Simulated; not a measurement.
# NbH2: the cost of one run

Computed with the Python package of the program. Level of theory: DFT PBE, plane waves, PAW.

## 1. The structure

The structure is cubic, space group Fm-3m (No. 225). The conventional cell has a = 4.563 Å, b = 4.563 Å, c = 4.563 Å, α = 90.00°, β = 90.00°, γ = 90.00°. Nb (site symmetry m-3m) is surrounded by 8 H at 1.98 Å. Around H (site symmetry -43m) lie 4 Nb at 1.98 Å.

The script holds or builds the structure itself.

## 2. Script

The input, push_nbh2.py:

```python
"""Energy and force of NbH2 as one atom is pushed off its site."""

import logging
import sys

import dft as az
import numpy as np

logging.basicConfig(stream=sys.stdout, format="%(levelname)s %(message)s")
log = logging.getLogger("dft_job")
log.setLevel(logging.INFO)

vectors = np.array([
    [0.0, 2.2815, 2.2815],
    [2.2815, 0.0, 2.2815],
    [2.2815, 2.2815, 0.0],
])
structure = (
    az.Lattice.of(vectors)
    .atom("Nb", [0.0, 0.0, 0.0])
    .atom("H", [0.25, 0.25, 0.25])
    .atom("H", [0.75, 0.75, 0.75])
)

inverse = np.linalg.inv(np.array(structure.lattice.vectors))
home = np.array(structure.sites[0].position)
values = np.linspace(-0.02, 0.02, 5)
energies, pulls = [], []
for shift in values:
    moved = structure.move(0, to=home + shift * inverse[0])
    model = (
        moved.calculation()
        .functional(az.Functional.PBE)
        .pseudopotentials("paw")
        .basis(420)
        .kpoints(8, 8, 8)
        .occupations("fermi_dirac", width=0.1)
        .forces()
    )
    data = model.run(threads=1).report
    energies.append(data["free_energy_ev"])
    pulls.append(data["forces_ev_ang"][0][0])

# the force is minus the slope of the free energy
log.info("shift (A)   dE (eV)   force along x (eV/A)")
for shift, e, f in zip(values, energies, pulls):
    log.info(f"{shift:8.3f} {e - energies[2]:10.5f} {f:12.4f}")
log.info(f"stiffness from energies {2 * np.polyfit(values, energies, 2)[0]:.3f}, from forces {-np.polyfit(values, pulls, 1)[0]:.3f} eV/A^2")
```

## 3. The run

Started as:

```sh
python push_nbh2.py
```

What time and memory should one allow on 1 thread of Intel Xeon Platinum 8488C (Sapphire Rapids), shared host?

About 5.2 s, with a peak of 0.38 GiB.
